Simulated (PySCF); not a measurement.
**TMS (C₄H₁₂Si): NMR shifts in solvents**

Aim: compute the NMR shifts of TMS (C₄H₁₂Si) (`C[Si](C)(C)C`), and see what a dielectric continuum does where one was used.

The runs use PySCF 2.14.0, with density-fitted response routines of our own; the level of theory stands in each step. All values are computed, except where a source is named. Atoms are numbered from 0 throughout.

**1. The molecule as given**

17 atoms, charge 0, multiplicity 1; geometry from: GFN2-xTB.

Bonds of the start (Å): C0–Si1 1.91, Si1–C2 1.91, Si1–C3 1.91, Si1–C4 1.91, C0–H5 1.09, C0–H6 1.09, C0–H7 1.09, C2–H8 1.09, C2–H9 1.09, C2–H10 1.09, C3–H11 1.09, C3–H12 1.09, C3–H13 1.09, C4–H14 1.09, C4–H15 1.09, C4–H16 1.09.

**2. Shielding tensors: wB97X-D/pcSseg-1 in benzene**

What the job is given:

```
{"job": {"kind": "nmr", "xc": "wB97X-D", "basis": "pcSseg-1", "solvent": "benzene", "pop": false}, "charge": 0, "multiplicity": 1}
C     -0.406572    -1.213421    -1.419378
Si    -0.001168    -0.000673    -0.001754
C      0.008130     1.785545    -0.675355
C     -1.319794    -0.154927     1.370252
C      1.716091    -0.415535     0.721562
H     -1.379676    -1.003559    -1.853159
H     -0.418731    -2.241638    -1.070248
H      0.327027    -1.147965    -2.217335
H      0.242457     2.501867     0.106393
H     -0.958122     2.057909    -1.089187
H      0.746490     1.907664    -1.462097
H     -2.312057     0.075313     0.994143
H     -1.350945    -1.160472     1.779082
H     -1.116988     0.525824     2.191677
H      1.746276    -1.426357     1.117085
H      2.493128    -0.336762    -0.032799
H      1.977455     0.259220     1.531210
```

Method: GIAO wB97X-D/pcSseg-1 NMR shielding, non-relativistic, IEF-PCM benzene.

Run with:

```bash
$ OMP_NUM_THREADS=1 python probes_run.py task.json out
```

The driver reads the jobs from task.json and runs them one after another.

Output:

```text
coarse grid: 13408 points
cycle   1  E = -449.0316820277  dE =  1.278e-01  |g| = 3.866e-01  |ddm| = 3.355e+00
cycle   2  E = -449.0535736430  dE = -2.189e-02  |g| = 2.705e-01  |ddm| = 4.714e-01
cycle   3  E = -449.0711768817  dE = -1.760e-02  |g| = 1.543e-02  |ddm| = 1.859e-01
cycle   4  E = -449.0712835594  dE = -1.067e-04  |g| = 1.425e-03  |ddm| = 3.872e-02
cycle   5  E = -449.0712845622  dE = -1.003e-06  |g| = 5.440e-04  |ddm| = 5.472e-03
final grid: 121224 points
cycle   6  E = -449.1055044911  dE = -1.821e-04  |g| = 3.726e-03  |ddm| = 3.498e-02
cycle   7  E = -449.1055080577  dE = -3.567e-06  |g| = 1.993e-03  |ddm| = 6.433e-03
cycle   8  E = -449.1055088958  dE = -8.381e-07  |g| = 4.491e-04  |ddm| = 1.604e-03
cycle   9  E = -449.1055089704  dE = -7.459e-08  |g| = 1.078e-04  |ddm| = 8.434e-04
cycle  10  E = -449.1055089739  dE = -3.431e-09  |g| = 2.036e-05  |ddm| = 1.715e-04
cycle  11  E = -449.1055089740  dE = -1.755e-10  |g| = 1.070e-05  |ddm| = 5.881e-05
converged SCF energy = -449.1055089740

GIAO shielding tensors (ppm)
atom      isotropic    diamagn.    paramagn.     s11        s22        s33       span
  0 C      187.499     255.224     -67.725    184.708    184.783    193.006      8.297
  1 Si     350.557     880.439    -529.882    350.253    350.527    350.892      0.639
  2 C      187.461     255.237     -67.776    184.641    184.747    192.996      8.355
  3 C      187.464     255.221     -67.757    184.663    184.715    193.014      8.351
  4 C      187.463     255.229     -67.766    184.632    184.747    193.010      8.379
  5 H       31.817      31.835      -0.018     27.539     29.220     38.693     11.154
  6 H       31.815      31.831      -0.016     27.534     29.212     38.698     11.165
  7 H       31.819      31.838      -0.020     27.543     29.223     38.691     11.148
  8 H       31.822      31.855      -0.033     27.546     29.227     38.692     11.146
  9 H       31.820      31.846      -0.026     27.548     29.218     38.694     11.146
 10 H       31.822      31.851      -0.029     27.548     29.223     38.696     11.148
 11 H       31.822      31.844      -0.022     27.545     29.217     38.704     11.159
 12 H       31.818      31.841      -0.023     27.543     29.215     38.698     11.155
 13 H       31.819      31.853      -0.034     27.548     29.228     38.681     11.133
 14 H       31.821      31.849      -0.028     27.549     29.216     38.696     11.147
 15 H       31.822      31.848      -0.026     27.545     29.220     38.701     11.156
 16 H       31.823      31.859      -0.036     27.550     29.230     38.689     11.139
```

Run time: 15 s. Hardware: 1 thread, shared host.

Shifts follow as δ = σ(reference) − σ, with reference shieldings (ppm) from runs at the same level and on the same kind of geometry: 1H TMS 31.82, 13C TMS 187.5, 29Si TMS 350.6. The references are single molecules in the same continuum. This molecule is itself the reference for 13C, 1H, 29Si, where its shift is zero by definition. Atoms listed in one row are averaged.

```
                        atoms                               environment  σ (ppm)  δ (ppm)
               C0, C2, C3, C4                methyl carbon bonded to Si    187.5      0.0
H5, H6, H7, H8, H9 and 7 more  hydrogen on a methyl carbon bonded to Si    31.82     0.00
                          Si1                     silicon bonded to 4 C    350.6      0.0
```

**3. Nuclear shieldings: LC-wPBE/pcSseg-1 in benzene**

Settings changed since step 2:

```diff
@@ -1,2 +1,2 @@
-{"job": {"kind": "nmr", "xc": "wB97X-D", "basis": "pcSseg-1", "solvent": "benzene", "pop": false}, "charge": 0, "multiplicity": 1}
+{"job": {"kind": "nmr", "xc": "LC-wPBE", "basis": "pcSseg-1", "solvent": "benzene", "pop": false}, "charge": 0, "multiplicity": 1}
 C     -0.406572    -1.213421    -1.419378
```

With the program's defaults for keys left out, this is: GIAO LC-wPBE/pcSseg-1 NMR shielding, non-relativistic, IEF-PCM benzene.

Output:

```text
coarse grid: 13408 points
cycle   1  E = -448.9072696854  dE =  2.004e-01  |g| = 3.284e-01  |ddm| = 3.322e+00
cycle   2  E = -448.9302319551  dE = -2.296e-02  |g| = 1.789e-01  |ddm| = 3.871e-01
cycle   3  E = -448.9375661645  dE = -7.334e-03  |g| = 2.687e-02  |ddm| = 1.348e-01
cycle   4  E = -448.9378300290  dE = -2.639e-04  |g| = 1.948e-03  |ddm| = 5.362e-02
cycle   5  E = -448.9378319202  dE = -1.891e-06  |g| = 6.471e-04  |ddm| = 7.530e-03
final grid: 121224 points
cycle   6  E = -448.9772781113  dE = -4.486e-05  |g| = 5.743e-03  |ddm| = 2.086e-02
cycle   7  E = -448.9772818294  dE = -3.718e-06  |g| = 3.647e-03  |ddm| = 5.145e-03
cycle   8  E = -448.9772845400  dE = -2.711e-06  |g| = 1.732e-04  |ddm| = 2.147e-03
cycle   9  E = -448.9772845529  dE = -1.292e-08  |g| = 6.599e-05  |ddm| = 4.374e-04
cycle  10  E = -448.9772845540  dE = -1.133e-09  |g| = 1.062e-05  |ddm| = 1.047e-04
cycle  11  E = -448.9772845541  dE = -7.583e-11  |g| = 2.025e-06  |ddm| = 5.217e-05
converged SCF energy = -448.9772845541

GIAO shielding tensors (ppm)
atom      isotropic    diamagn.    paramagn.     s11        s22        s33       span
  0 C      191.437     255.529     -64.092    188.930    189.003    196.379      7.450
  1 Si     356.671     880.251    -523.580    356.356    356.650    357.006      0.650
  2 C      191.401     255.540     -64.139    188.868    188.969    196.367      7.499
  3 C      191.404     255.526     -64.122    188.889    188.939    196.384      7.495
  4 C      191.403     255.535     -64.132    188.860    188.966    196.383      7.523
  5 H       31.765      31.755       0.010     27.327     29.079     38.889     11.563
  6 H       31.762      31.751       0.012     27.321     29.071     38.894     11.573
  7 H       31.766      31.760       0.006     27.330     29.082     38.885     11.555
  8 H       31.769      31.775      -0.006     27.333     29.086     38.888     11.555
  9 H       31.767      31.766       0.002     27.335     29.077     38.890     11.555
 10 H       31.770      31.771      -0.001     27.336     29.083     38.891     11.555
 11 H       31.770      31.764       0.005     27.333     29.077     38.900     11.567
 12 H       31.766      31.761       0.005     27.330     29.074     38.893     11.563
 13 H       31.767      31.773      -0.006     27.335     29.088     38.877     11.541
 14 H       31.768      31.769      -0.001     27.337     29.075     38.892     11.556
 15 H       31.770      31.769       0.001     27.333     29.080     38.896     11.563
 16 H       31.771      31.779      -0.009     27.337     29.089     38.885     11.548
```

It took 14 s on 1 thread, shared host.

This run: δ C0 0.0, Si1 0.0, H5 0.00 ppm (means over like atoms).

**4. Nuclear shieldings: HSE06/pcSseg-1 in benzene**

Settings changed since step 3:

```diff
@@ -1,2 +1,2 @@
-{"job": {"kind": "nmr", "xc": "LC-wPBE", "basis": "pcSseg-1", "solvent": "benzene", "pop": false}, "charge": 0, "multiplicity": 1}
+{"job": {"kind": "nmr", "xc": "HSE06", "basis": "pcSseg-1", "solvent": "benzene", "pop": false}, "charge": 0, "multiplicity": 1}
 C     -0.406572    -1.213421    -1.419378
```

With the program's defaults for keys left out, this is: GIAO HSE06/pcSseg-1 NMR shielding, non-relativistic, IEF-PCM benzene.

Output:

```text
coarse grid: 13408 points
cycle   1  E = -448.7247675277  dE = -7.905e-03  |g| = 6.180e-01  |ddm| = 3.434e+00
cycle   2  E = -448.6921849234  dE =  3.258e-02  |g| = 7.049e-01  |ddm| = 1.067e+00
cycle   3  E = -448.8242327331  dE = -1.320e-01  |g| = 1.312e-02  |ddm| = 6.024e-01
cycle   4  E = -448.8242654834  dE = -3.275e-05  |g| = 8.383e-03  |ddm| = 2.695e-02
cycle   5  E = -448.8242834904  dE = -1.801e-05  |g| = 3.201e-04  |ddm| = 1.085e-02
cycle   6  E = -448.8242835227  dE = -3.229e-08  |g| = 7.865e-05  |ddm| = 5.111e-04
final grid: 121224 points
cycle   7  E = -448.8581167788  dE = -3.215e-05  |g| = 7.567e-03  |ddm| = 2.260e-02
cycle   8  E = -448.8581114016  dE =  5.377e-06  |g| = 8.720e-03  |ddm| = 1.212e-02
cycle   9  E = -448.8581304497  dE = -1.905e-05  |g| = 2.330e-04  |ddm| = 6.585e-03
cycle  10  E = -448.8581304402  dE =  9.500e-09  |g| = 4.780e-05  |ddm| = 2.019e-04
cycle  11  E = -448.8581304406  dE = -4.200e-10  |g| = 2.052e-05  |ddm| = 7.550e-05
converged SCF energy = -448.8581304406

GIAO shielding tensors (ppm)
atom      isotropic    diamagn.    paramagn.     s11        s22        s33       span
  0 C      186.669     254.628     -67.959    183.508    183.591    192.907      9.400
  1 Si     346.291     880.648    -534.357    345.970    346.271    346.633      0.663
  2 C      186.631     254.640     -68.008    183.444    183.552    192.898      9.453
  3 C      186.635     254.626     -67.990    183.472    183.519    192.915      9.444
  4 C      186.634     254.633     -67.999    183.435    183.554    192.913      9.478
  5 H       31.704      31.648       0.056     27.433     29.104     38.575     11.142
  6 H       31.701      31.645       0.057     27.427     29.097     38.580     11.153
  7 H       31.705      31.653       0.052     27.436     29.108     38.571     11.135
  8 H       31.708      31.668       0.040     27.440     29.112     38.574     11.134
  9 H       31.706      31.659       0.047     27.441     29.103     38.575     11.134
 10 H       31.709      31.664       0.045     27.442     29.109     38.577     11.134
 11 H       31.709      31.658       0.051     27.439     29.102     38.585     11.147
 12 H       31.705      31.655       0.050     27.437     29.100     38.579     11.143
 13 H       31.706      31.666       0.040     27.442     29.113     38.562     11.121
 14 H       31.707      31.662       0.045     27.443     29.101     38.578     11.135
 15 H       31.708      31.662       0.046     27.439     29.106     38.581     11.142
 16 H       31.710      31.672       0.038     27.444     29.115     38.571     11.127
```

It took 16 s on 1 thread, shared host.

This run: δ C0 0.0, Si1 0.0, H5 0.00 ppm (means over like atoms).

**5. Shielding tensors: revPBE/pcSseg-1 in benzene**

Settings changed since step 4:

```diff
@@ -1,2 +1,2 @@
-{"job": {"kind": "nmr", "xc": "HSE06", "basis": "pcSseg-1", "solvent": "benzene", "pop": false}, "charge": 0, "multiplicity": 1}
+{"job": {"kind": "nmr", "xc": "revPBE", "basis": "pcSseg-1", "solvent": "benzene", "pop": false}, "charge": 0, "multiplicity": 1}
 C     -0.406572    -1.213421    -1.419378
```

Method: GIAO revPBE/pcSseg-1 NMR shielding, non-relativistic, IEF-PCM benzene.

Output:

```text
coarse grid: 13408 points
cycle   1  E = -448.8350838432  dE = -3.690e-02  |g| = 8.063e-01  |ddm| = 3.511e+00
cycle   2  E = -448.6353063066  dE =  1.998e-01  |g| = 1.156e+00  |ddm| = 1.754e+00
cycle   3  E = -449.0061416839  dE = -3.708e-01  |g| = 2.806e-02  |ddm| = 1.129e+00
cycle   4  E = -449.0062857368  dE = -1.441e-04  |g| = 1.885e-02  |ddm| = 5.951e-02
cycle   5  E = -449.0063898222  dE = -1.041e-04  |g| = 8.855e-04  |ddm| = 2.478e-02
cycle   6  E = -449.0063898665  dE = -4.424e-08  |g| = 2.976e-04  |ddm| = 8.260e-04
final grid: 121224 points
cycle   7  E = -449.0411896272  dE = -3.407e-05  |g| = 1.371e-02  |ddm| = 3.187e-02
cycle   8  E = -449.0411329411  dE =  5.669e-05  |g| = 2.005e-02  |ddm| = 2.809e-02
cycle   9  E = -449.0412374650  dE = -1.045e-04  |g| = 6.134e-04  |ddm| = 1.684e-02
cycle  10  E = -449.0412374929  dE = -2.791e-08  |g| = 7.785e-05  |ddm| = 3.544e-04
cycle  11  E = -449.0412374939  dE = -1.049e-09  |g| = 4.401e-05  |ddm| = 1.446e-04
cycle  12  E = -449.0412374944  dE = -5.268e-10  |g| = 1.007e-05  |ddm| = 4.953e-05
converged SCF energy = -449.0412374944

GIAO shielding tensors (ppm)
atom      isotropic    diamagn.    paramagn.     s11        s22        s33       span
  0 C      183.121     253.340     -70.219    179.759    179.847    189.757      9.998
  1 Si     336.344     881.428    -545.085    336.024    336.326    336.682      0.658
  2 C      183.087     253.351     -70.265    179.699    179.809    189.753     10.054
  3 C      183.093     253.337     -70.244    179.732    179.775    189.771     10.039
  4 C      183.090     253.343     -70.253    179.690    179.813    189.768     10.078
  5 H       31.753      31.674       0.079     27.718     29.278     38.264     10.546
  6 H       31.751      31.671       0.080     27.713     29.270     38.269     10.556
  7 H       31.755      31.679       0.076     27.722     29.281     38.261     10.539
  8 H       31.758      31.694       0.064     27.725     29.285     38.264     10.539
  9 H       31.756      31.685       0.071     27.727     29.276     38.265     10.538
 10 H       31.759      31.690       0.069     27.727     29.282     38.266     10.539
 11 H       31.758      31.683       0.075     27.724     29.276     38.275     10.551
 12 H       31.755      31.681       0.074     27.722     29.273     38.269     10.547
 13 H       31.755      31.691       0.064     27.726     29.286     38.252     10.526
 14 H       31.757      31.688       0.069     27.728     29.275     38.267     10.539
 15 H       31.758      31.687       0.070     27.724     29.279     38.270     10.546
 16 H       31.759      31.697       0.063     27.729     29.288     38.261     10.533
```

It took 10 s on 1 thread, shared host.

In short: δ C0 0.0, Si1 0.0, H5 0.00 ppm (means over like atoms).

**6. Shielding tensors: OLYP/pcSseg-1 in benzene**

Settings changed since step 5:

```diff
@@ -1,2 +1,2 @@
-{"job": {"kind": "nmr", "xc": "revPBE", "basis": "pcSseg-1", "solvent": "benzene", "pop": false}, "charge": 0, "multiplicity": 1}
+{"job": {"kind": "nmr", "xc": "OLYP", "basis": "pcSseg-1", "solvent": "benzene", "pop": false}, "charge": 0, "multiplicity": 1}
 C     -0.406572    -1.213421    -1.419378
```

With the program's defaults for keys left out, this is: GIAO OLYP/pcSseg-1 NMR shielding, non-relativistic, IEF-PCM benzene.

Output:

```text
coarse grid: 13408 points
cycle   1  E = -448.8716023304  dE = -5.084e-02  |g| = 7.920e-01  |ddm| = 3.507e+00
cycle   2  E = -448.6713896646  dE =  2.002e-01  |g| = 1.142e+00  |ddm| = 1.883e+00
cycle   3  E = -449.0416305282  dE = -3.702e-01  |g| = 2.966e-02  |ddm| = 1.220e+00
cycle   4  E = -449.0417893315  dE = -1.588e-04  |g| = 2.026e-02  |ddm| = 6.620e-02
cycle   5  E = -449.0419115031  dE = -1.222e-04  |g| = 1.680e-03  |ddm| = 2.742e-02
cycle   6  E = -449.0419117325  dE = -2.293e-07  |g| = 3.821e-04  |ddm| = 1.636e-03
final grid: 121224 points
cycle   7  E = -449.0639681427  dE = -6.895e-05  |g| = 1.284e-02  |ddm| = 3.495e-02
cycle   8  E = -449.0639308516  dE =  3.729e-05  |g| = 1.666e-02  |ddm| = 2.725e-02
cycle   9  E = -449.0640041646  dE = -7.331e-05  |g| = 1.630e-03  |ddm| = 1.646e-02
cycle  10  E = -449.0640045679  dE = -4.033e-07  |g| = 1.328e-04  |ddm| = 1.073e-03
cycle  11  E = -449.0640045717  dE = -3.810e-09  |g| = 5.469e-05  |ddm| = 2.248e-04
cycle  12  E = -449.0640045725  dE = -8.524e-10  |g| = 1.332e-05  |ddm| = 6.792e-05
converged SCF energy = -449.0640045725

GIAO shielding tensors (ppm)
atom      isotropic    diamagn.    paramagn.     s11        s22        s33       span
  0 C      183.712     252.615     -68.902    180.255    180.343    190.539     10.284
  1 Si     344.465     881.191    -536.727    344.151    344.447    344.796      0.645
  2 C      183.679     252.627     -68.947    180.197    180.303    190.539     10.342
  3 C      183.686     252.611     -68.926    180.233    180.268    190.556     10.323
  4 C      183.682     252.617     -68.935    180.188    180.307    190.551     10.363
  5 H       31.730      31.614       0.116     27.736     29.257     38.195     10.459
  6 H       31.728      31.611       0.116     27.732     29.250     38.200     10.468
  7 H       31.731      31.619       0.112     27.740     29.261     38.192     10.452
  8 H       31.734      31.634       0.100     27.743     29.265     38.195     10.452
  9 H       31.732      31.626       0.107     27.745     29.256     38.196     10.451
 10 H       31.735      31.630       0.105     27.746     29.262     38.198     10.451
 11 H       31.735      31.624       0.111     27.743     29.256     38.206     10.463
 12 H       31.732      31.622       0.110     27.741     29.254     38.201     10.460
 13 H       31.731      31.631       0.100     27.744     29.266     38.183     10.439
 14 H       31.733      31.629       0.105     27.747     29.255     38.199     10.452
 15 H       31.734      31.628       0.107     27.743     29.259     38.202     10.459
 16 H       31.736      31.637       0.099     27.747     29.267     38.192     10.446
```

Wall time 10 s (1 thread, shared host).

This run: δ C0 0.0, Si1 0.0, H5 0.00 ppm (means over like atoms).

**7. Nuclear shieldings: HCTH407/pcSseg-1 in benzene**

Settings changed since step 6:

```diff
@@ -1,2 +1,2 @@
-{"job": {"kind": "nmr", "xc": "OLYP", "basis": "pcSseg-1", "solvent": "benzene", "pop": false}, "charge": 0, "multiplicity": 1}
+{"job": {"kind": "nmr", "xc": "HCTH407", "basis": "pcSseg-1", "solvent": "benzene", "pop": false}, "charge": 0, "multiplicity": 1}
 C     -0.406572    -1.213421    -1.419378
```

Method: GIAO HCTH407/pcSseg-1 NMR shielding, non-relativistic, IEF-PCM benzene.

Output:

```text
coarse grid: 13408 points
cycle   1  E = -449.0096889837  dE = -5.974e-02  |g| = 7.982e-01  |ddm| = 3.515e+00
cycle   2  E = -448.8267578399  dE =  1.829e-01  |g| = 1.122e+00  |ddm| = 1.746e+00
cycle   3  E = -449.1830159419  dE = -3.563e-01  |g| = 2.951e-02  |ddm| = 1.110e+00
cycle   4  E = -449.1831969095  dE = -1.810e-04  |g| = 1.860e-02  |ddm| = 6.639e-02
cycle   5  E = -449.1833002887  dE = -1.034e-04  |g| = 2.016e-03  |ddm| = 2.550e-02
cycle   6  E = -449.1833006128  dE = -3.241e-07  |g| = 3.208e-04  |ddm| = 2.203e-03
final grid: 121224 points
cycle   7  E = -449.2066506057  dE = -8.837e-05  |g| = 8.356e-03  |ddm| = 3.819e-02
cycle   8  E = -449.2066351221  dE =  1.548e-05  |g| = 1.097e-02  |ddm| = 1.819e-02
cycle   9  E = -449.2066670617  dE = -3.194e-05  |g| = 9.984e-04  |ddm| = 1.029e-02
cycle  10  E = -449.2066671973  dE = -1.355e-07  |g| = 1.009e-04  |ddm| = 6.456e-04
cycle  11  E = -449.2066671989  dE = -1.603e-09  |g| = 5.144e-05  |ddm| = 1.484e-04
cycle  12  E = -449.2066671996  dE = -7.459e-10  |g| = 9.376e-06  |ddm| = 6.131e-05
converged SCF energy = -449.2066671996

GIAO shielding tensors (ppm)
atom      isotropic    diamagn.    paramagn.     s11        s22        s33       span
  0 C      184.043     252.910     -68.867    180.401    180.489    191.240     10.839
  1 Si     343.297     881.574    -538.277    342.987    343.276    343.628      0.641
  2 C      184.008     252.922     -68.915    180.338    180.447    191.238     10.900
  3 C      184.014     252.906     -68.892    180.374    180.412    191.256     10.882
  4 C      184.010     252.912     -68.902    180.329    180.451    191.250     10.922
  5 H       31.657      31.570       0.088     27.643     29.169     38.161     10.518
  6 H       31.655      31.567       0.089     27.639     29.162     38.166     10.527
  7 H       31.659      31.574       0.085     27.647     29.172     38.158     10.511
  8 H       31.662      31.590       0.072     27.651     29.176     38.160     10.510
  9 H       31.660      31.581       0.079     27.652     29.167     38.161     10.509
 10 H       31.663      31.586       0.077     27.653     29.173     38.163     10.510
 11 H       31.663      31.579       0.084     27.649     29.167     38.172     10.522
 12 H       31.660      31.578       0.082     27.648     29.164     38.166     10.518
 13 H       31.659      31.587       0.072     27.652     29.177     38.149     10.497
 14 H       31.661      31.584       0.077     27.654     29.166     38.164     10.510
 15 H       31.662      31.584       0.079     27.650     29.170     38.167     10.517
 16 H       31.664      31.593       0.070     27.654     29.179     38.158     10.504
```

Run time: 10 s. Hardware: 1 thread, shared host.

In short: δ C0 0.0, Si1 0.0, H5 0.00 ppm (means over like atoms).

(Continued in part 2 of 2.)
